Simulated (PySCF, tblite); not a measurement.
# C7H12Ge: geometry, infrared bands and NMR shifts

Wanted: the infrared bands and NMR shifts of C7H12Ge (`CC[CH2][GeH]1[CH]=CC=[CH]1`), by calculation.

Programs: tblite 0.8.0 and PySCF 2.14.0, with density-fitted response routines of our own. Each step states its level of theory. These are calculated values for one molecule in the gas phase, unless marked as measured. Atoms are numbered from 0 throughout.

**1. Starting geometry**

20 atoms, charge 0, multiplicity 1; geometry from: force field or distance geometry start.

Bonds of the start (Å): C0–C1 1.51, C1–C2 1.54, C2–Ge3 1.94, Ge3–C4 1.91, C4–C5 1.33, C5–C6 1.48, C6–C7 1.33, C7–Ge3 1.89, C0–H8 1.11, C0–H9 1.11, C0–H10 1.12, C1–H11 1.10, C1–H12 1.12, C2–H13 1.11, C2–H14 1.13, Ge3–H15 1.56, C4–H16 1.07, C5–H17 1.09, C6–H18 1.07, C7–H19 1.08.

**2. Relaxing the molecule with GFN2-xTB**

The job: settings as JSON, then the geometry in Å.

```
{"job": {"kind": "relax", "xc": "GFN2-xTB", "basis": "xTB"}, "charge": 0, "multiplicity": 1}
C     -2.881400    -0.170200    -0.824900
C     -1.396100    -0.162600    -0.550300
C     -1.032500     0.812900     0.580000
Ge     0.876200     0.815400     0.921400
C      1.564400    -0.958200     1.106600
C      2.369800    -1.259800     0.087800
C      2.564000    -0.189800    -0.911000
C      1.905700     0.937100    -0.664100
H     -3.109200    -0.892300    -1.636500
H     -3.226500     0.842100    -1.139600
H     -3.457400    -0.470900     0.082300
H     -0.853000     0.110800    -1.467700
H     -1.085400    -1.191500    -0.236400
H     -1.568200     0.535500     1.508700
H     -1.344000     1.854600     0.287800
H      1.342800     1.773100     2.061000
H      1.329200    -1.635800     1.907200
H      2.858600    -2.228300     0.009300
H      3.196600    -0.312400    -1.769500
H      1.941300     1.801200    -1.307600
```

Started as:

```bash
OMP_NUM_THREADS=1 python probes_run.py task.json out
```

The driver reads the jobs from task.json and runs them one after another.

Standard output:

```text
step      E/eV     max force
  0    -624.22418    1.360
  1    -624.33635    0.659
  2    -624.37384    0.397
  3    -624.39252    0.320
  4    -624.41285    0.367
  5    -624.42922    0.261
  6    -624.44024    0.249
  7    -624.44620    0.180
  8    -624.44899    0.127
  9    -624.45073    0.084
 10    -624.45217    0.090
 11    -624.45342    0.094
 12    -624.45436    0.081
 13    -624.45522    0.068
 14    -624.45604    0.067
 15    -624.45689    0.071
 16    -624.45766    0.061
 17    -624.45820    0.053
 18    -624.45850    0.035
 19    -624.45869    0.046
 20    -624.45884    0.032
 21    -624.45899    0.027
 22    -624.45915    0.030
 23    -624.45931    0.054
 24    -624.45947    0.055
 25    -624.45960    0.033
 26    -624.45969    0.027
 27    -624.45977    0.033
 28    -624.45989    0.044
 29    -624.46004    0.052
 30    -624.46018    0.039
 31    -624.46028    0.026
 32    -624.46037    0.037
 33    -624.46049    0.042
 34    -624.46070    0.047
 35    -624.46098    0.053
 36    -624.46127    0.051
 37    -624.46153    0.055
 38    -624.46182    0.065
 39    -624.46221    0.073
 40    -624.46269    0.076
 41    -624.46318    0.073
 42    -624.46366    0.077
 43    -624.46414    0.080
 44    -624.46461    0.070
 45    -624.46490    0.046
 46    -624.46502    0.028
 47    -624.46510    0.025
 48    -624.46520    0.028
 49    -624.46534    0.041
 50    -624.46548    0.042
 51    -624.46557    0.028
 52    -624.46562    0.015
 53    -624.46566    0.015
 54    -624.46569    0.014
 55    -624.46570    0.011
 56    -624.46571    0.005
```

Step by step: (not every step is listed)

```tsv
step	energy from step 0 (eV)	largest force (eV/Å)
0	0.0000	1.3601
1	-0.1122	0.6591
2	-0.1497	0.3968
3	-0.1683	0.3197
4	-0.1887	0.3666
5	-0.2050	0.2611
6	-0.2161	0.2495
7	-0.2220	0.1795
8	-0.2248	0.1267
12	-0.2302	0.0810
16	-0.2335	0.0612
20	-0.2347	0.0317
24	-0.2353	0.0548
28	-0.2357	0.0441
32	-0.2362	0.0365
36	-0.2371	0.0512
40	-0.2385	0.0755
44	-0.2404	0.0697
48	-0.2410	0.0276
51	-0.2414	0.0285
52	-0.2414	0.0145
53	-0.2415	0.0150
54	-0.2415	0.0140
55	-0.2415	0.0110
56	-0.2415	0.0054
```

Distances of close pairs at the start and the end, largest changes first:

```tsv
bond	before (Å)	after (Å)	change (Å)
Ge3–C7	1.894	1.960	+0.065
C2–Ge3	1.939	1.994	+0.055
Ge3–C4	1.911	1.960	+0.048
Ge3–H15	1.560	1.516	-0.044
C2–H14	1.126	1.091	-0.035
C0–H10	1.116	1.088	-0.028
C1–H12	1.120	1.093	-0.027
C0–H9	1.115	1.088	-0.027
```

The end geometry stands in the next job.

**3. Harmonic vibrations with GFN2-xTB**

The job: settings as JSON, then the geometry in Å.

```
{"job": {"kind": "ir", "xc": "GFN2-xTB", "basis": "xTB"}, "charge": 0, "multiplicity": 1}
C     -3.005901    -0.129347    -0.805497
C     -1.503612    -0.157834    -0.552820
C     -1.099786     0.805494     0.553777
Ge     0.865707     0.768270     0.888245
C      1.651759    -1.010905     1.128819
C      2.507374    -1.239086     0.128246
C      2.693470    -0.182341    -0.860348
C      1.997236     0.946914    -0.701610
H     -3.274483    -0.825572    -1.596842
H     -3.324128     0.868056    -1.102263
H     -3.549274    -0.406277     0.095752
H     -0.974693     0.103359    -1.472937
H     -1.199844    -1.171623    -0.279845
H     -1.618387     0.551265     1.479193
H     -1.391623     1.822947     0.289980
H      1.226824     1.738233     1.995891
H      1.460432    -1.737792     1.900059
H      3.069020    -2.157135     0.015933
H      3.385924    -0.351102    -1.674545
H      2.078835     1.775154    -1.384945
```

Standard output:

```text
mode    cm-1     km/mol
  1      51.3      0.05
  2      52.1      0.02
  3      67.2      0.07
  4     147.1      0.39
  5     184.9      0.01
  6     231.5      0.01
  7     288.2      0.92
  8     330.1     28.95
  9     382.8      5.77
 10     386.5     21.47
 11     531.8     18.41
 12     581.0     27.30
 13     588.2     14.88
 14     643.4     62.87
 15     683.3     16.98
 16     709.3     19.26
 17     715.8    171.20
 18     773.9     48.37
 19     778.5      6.29
 20     830.3      1.66
 21     910.0      0.03
 22     914.0      0.34
 23     944.2      1.47
 24     983.6      0.33
 25     992.9     13.87
 26    1076.2      8.74
 27    1108.9      2.20
 28    1111.0      0.38
 29    1113.5     12.44
 30    1204.8      5.46
 31    1217.1      0.26
 32    1249.9      0.45
 33    1276.5      0.08
 34    1310.7      0.31
 35    1340.9      0.35
 36    1415.1      0.85
 37    1459.8      0.08
 38    1491.3      0.15
 39    1503.0      3.20
 40    1506.1      1.66
 41    1546.8      1.02
 42    1618.2      3.68
 43    1888.6    497.04
 44    2949.5      1.82
 45    2959.9     74.05
 46    2969.1      3.72
 47    2969.6     52.23
 48    3026.9     49.61
 49    3030.1     46.47
 50    3035.1     34.96
 51    3040.3     16.96
 52    3050.1    109.41
 53    3087.2     10.20
 54    3090.1     90.49
```

Which atoms move in the most intense modes:

```tsv
cm⁻¹	km/mol	atoms
643	62.9	H15 28 %, C2 25 %, C7 11 %, C4 11 %
716	171.2	H19 20 %, H16 20 %, H15 17 %, H18 14 %
1889	497.0	H15 99 %
2960	74.0	H13 30 %, H14 30 %, H11 15 %, H12 15 %
2970	52.2	H14 32 %, H13 31 %, H12 16 %, H11 16 %
3027	49.6	H10 48 %, H9 42 %
3050	109.4	H17 45 %, H18 44 %
3090	90.5	H19 60 %, H16 30 %
```

**4. NMR shieldings: PBE0/pcSseg-1**

Settings changed since step 3:

```diff
@@ -1,2 +1,2 @@
-{"job": {"kind": "ir", "xc": "GFN2-xTB", "basis": "xTB"}, "charge": 0, "multiplicity": 1}
+{"job": {"kind": "nmr", "xc": "PBE0", "basis": "pcSseg-1"}, "charge": 0, "multiplicity": 1}
 C     -3.005901    -0.129347    -0.805497
```

Level: GIAO PBE0/pcSseg-1 NMR shielding, non-relativistic, gas phase.

Standard output:

```text
coarse grid: 73344 points
cycle   1  E = -2349.9728425485  dE =  2.068e-01  |g| = 9.680e-01  |ddm| = 4.113e+00
cycle   2  E = -2349.9286106464  dE =  4.423e-02  |g| = 1.034e+00  |ddm| = 1.211e+00
cycle   3  E = -2350.0763957607  dE = -1.478e-01  |g| = 8.253e-02  |ddm| = 7.556e-01
cycle   4  E = -2350.0776889970  dE = -1.293e-03  |g| = 1.946e-02  |ddm| = 9.177e-02
cycle   5  E = -2350.0777812242  dE = -9.223e-05  |g| = 5.594e-03  |ddm| = 2.154e-02
cycle   6  E = -2350.0777879488  dE = -6.725e-06  |g| = 1.925e-03  |ddm| = 6.497e-03
final grid: 155960 points
cycle   7  E = -2350.0777645064  dE =  1.937e-06  |g| = 3.370e-03  |ddm| = 6.130e-03
cycle   8  E = -2350.0777572728  dE =  7.234e-06  |g| = 6.227e-03  |ddm| = 8.723e-03
cycle   9  E = -2350.0777676238  dE = -1.035e-05  |g| = 3.386e-04  |ddm| = 5.428e-03
cycle  10  E = -2350.0777676541  dE = -3.025e-08  |g| = 5.971e-05  |ddm| = 3.388e-04
cycle  11  E = -2350.0777676548  dE = -7.421e-10  |g| = 5.646e-06  |ddm| = 6.237e-05
converged SCF energy = -2350.0777676548

GIAO shielding tensors (ppm)
atom      isotropic    diamagn.    paramagn.     s11        s22        s33       span
  0 C      166.287     244.828     -78.540    151.567    158.669    188.626     37.059
  1 C      165.081     248.562     -83.481    155.075    162.568    177.599     22.524
  2 C      165.603     252.926     -87.323    150.845    158.610    187.355     36.510
  3 Ge    1403.329    2753.674   -1350.345   1277.578   1444.924   1487.484    209.906
  4 C       49.165     259.505    -210.340    -57.350     35.079    169.765    227.115
  5 C       33.964     254.878    -220.914    -83.211     43.373    141.730    224.941
  6 C       33.967     254.888    -220.920    -83.235     43.396    141.741    224.977
  7 C       49.169     259.796    -210.626    -57.348     35.064    169.792    227.140
  8 H       30.441      27.925       2.516     25.407     27.647     38.269     12.862
  9 H       30.831      28.581       2.250     26.678     28.987     36.828     10.150
 10 H       30.835      28.662       2.173     26.679     29.002     36.824     10.145
 11 H       30.354      33.528      -3.174     23.627     32.778     34.659     11.032
 12 H       30.356      33.621      -3.266     23.619     32.789     34.659     11.040
 13 H       30.568      32.695      -2.128     25.782     29.701     36.220     10.438
 14 H       30.565      32.600      -2.035     25.784     29.695     36.216     10.433
 15 H       26.669      28.628      -1.959     20.236     20.807     38.965     18.728
 16 H       25.285      32.349      -7.064     23.620     24.607     27.627      4.007
 17 H       24.504      30.431      -5.927     22.047     23.276     28.188      6.141
 18 H       24.503      30.311      -5.808     22.040     23.276     28.194      6.154
 19 H       25.287      32.258      -6.971     23.621     24.604     27.635      4.015
```

Wall time 52 s (1 thread of Intel Xeon, shared host); peak memory 0.98 GiB.

Shifts follow as δ = σ(reference) − σ, with reference shieldings (ppm) from runs at the same level and on the same kind of geometry: 1H TMS 31.72, 13C TMS 186.9, 73Ge GeMe4 1331. The references are single molecules in the gas phase. Atoms listed in one row are averaged.

```tsv
atoms	environment	σ (ppm)	δ (ppm)
C5, C6	alkene CH	34.0	153.0
C4, C7	alkene CH	49.2	137.8
C1	sp3 CH2	165.1	21.8
C2	sp3 CH2 bonded to Ge	165.6	21.3
C0	methyl carbon	166.3	20.6
H17, H18	hydrogen on an alkene CH	24.50	7.21
H16, H19	hydrogen on an alkene CH	25.29	6.43
H15	hydrogen on a germanium bonded to 3 C, in a 5-membered ring	26.67	5.05
H11, H12	hydrogen on an sp3 CH2	30.35	1.36
H13, H14	hydrogen on an sp3 CH2 bonded to Ge	30.57	1.15
H8, H9, H10	hydrogen on a methyl carbon	30.70	1.01
Ge3	germanium bonded to 3 C, H, in a 5-membered ring	1403	-72
```

The run also stored atomic charges by several schemes (e):

```tsv
atoms	Mulliken	IAO	Hirshfeld	ESP fit
C0	-0.24	-0.41	-0.12	-0.47
C1	-0.29	-0.24	-0.07	0.46
C2	-0.51	-0.48	-0.14	-0.40
Ge3	0.82	0.75	0.36	0.54
C4, C7	-0.43	-0.40	-0.14	-0.39
C5, C6	-0.07	-0.14	-0.05	-0.10
```

Mayer bond orders: C0–C1 1.07, C1–C2 1.01, C2–Ge3 0.94, Ge3–C4 0.87, C4–C5 1.79, C5–C6 1.08, C6–C7 1.79, C7–Ge3 0.87.

Ring of atoms Ge3, C4, C5, C6, C7: NICS(0) 0.2, NICS(1) -2.2, NICS(1)zz 0.0 ppm (means of both faces).

**5. What came out**

```
                                                               quantity                                   value
                              strongest single infrared mode (GFN2-xTB)                   1889 cm⁻¹, 497 km/mol
                                           zero-point energy (GFN2-xTB)                          102.0 kcal/mol
13C shifts against TMS (PBE0/pcSseg-1, means over atoms taken as alike)      153.0, 137.8, 21.8, 21.3, 20.6 ppm
 1H shifts against TMS (PBE0/pcSseg-1, means over atoms taken as alike)  7.21, 6.43, 5.05, 1.36, 1.15, 1.01 ppm
                              73Ge shifts against GeMe4 (PBE0/pcSseg-1)                                 -72 ppm
```

Over 56 steps the energy fell by 0.242 eV; of the close pairs, Ge3–C7 changed most, 1.894 to 1.960 Å. No mode is imaginary among the 54: a minimum at this level. The strongest single mode, at 1889 cm⁻¹, moves mainly H15. Unscaled tight-binding wavenumbers are off by several per cent, some by more. Its intensities can rank the bands wrongly. Spin-orbit coupling is left out, which matters for shieldings and couplings at and beside the heavy atoms.
